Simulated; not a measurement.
# HfTaN3: the cost of one run

Computed with an electronic-structure code (DFT PBE, scalar-relativistic, plane waves, PAW, unless a step's input says otherwise).

## 1. The structure to begin with

It takes space group Pmmm (No. 47, orthorhombic). Conventional cell: a = 3.780 Å, b = 3.902 Å, c = 4.108 Å, α = 90.00°, β = 90.00°, γ = 90.00°. Hf (site symmetry mmm) has 12 N at 2.72 to 2.83 Å as nearest neighbours. Around Ta (site symmetry mmm) lie 6 N at 1.89 to 2.05 Å. Around N (site symmetry mmm) lie 2 Ta at 1.89 Å. Around N (site symmetry mmm) lie 2 Ta at 2.05 Å and 4 Hf at 2.72 Å. N (site symmetry mmm) has 2 Ta at 1.95 Å and 4 Hf at 2.79 Å as nearest neighbours.

Structure file:

```cif
data_structure
_symmetry_space_group_name_H-M 'Pmmm'
_symmetry_Int_Tables_number 47
_cell_length_a 3.7801
_cell_length_b 3.9020
_cell_length_c 4.1078
_cell_angle_alpha 90.000
_cell_angle_beta 90.000
_cell_angle_gamma 90.000
_cell_volume 60.59
loop_
_atom_site_label
_atom_site_type_symbol
_atom_site_symmetry_multiplicity
_atom_site_Wyckoff_symbol
_atom_site_fract_x
_atom_site_fract_y
_atom_site_fract_z
_atom_site_occupancy
Hf1 Hf 1 a 0.00000 0.00000 0.00000 1
Ta1 Ta 1 h 0.50000 0.50000 0.50000 1
N1 N 1 g 0.00000 0.50000 0.50000 1
N2 N 1 f 0.50000 0.50000 0.00000 1
N3 N 1 d 0.50000 0.00000 0.50000 1
```

Recipe of the guess: species swapped into a database cell of TiPbO3 (Pmmm, No. 47), with Ta on the Ti sites, Hf on the Pb sites and N on the O sites. Lengths come from tabulated atomic sizes and are only a guess.

## 2. The guess as it stands, on a coarse mesh

input.yaml

```yaml
crystal:
  lattice:
    - [3.78007172, 0.0, 0.0]
    - [0.0, 3.90200952, 0.0]
    - [0.0, 0.0, 4.10784049]
  atoms:
    - { symbol: Hf, position: [0.0, 0.0, 0.0] }
    - { symbol: Ta, position: [0.5, 0.5, 0.5] }
    - { symbol: "N", position: [0.0, 0.5, 0.5] }
    - { symbol: "N", position: [0.5, 0.5, 0.0] }
    - { symbol: "N", position: [0.5, 0.0, 0.5] }
basis:
  ecutwfc: 420
kpoints:
  mp_grid: { grid: [4, 4, 4] }
hamiltonian:
  xc: pbe
scf:
  occupations: { method: gaussian, width: 0.1 }
  lower_state_search: "off"
output:
  forces: true
  stress: true
  eigenvalues: true
```

Launch:

```sh
$ dft run input.yaml --threads 1 --pin off --max-ram 2560MiB --backend cpu --events-out ev --progress --plain --runs-dir out
```

What time and memory should one allow on 1 thread of AMD EPYC 9R45 (Zen 5), shared host?

About 1.2 s, with a peak of 0.42 GiB.
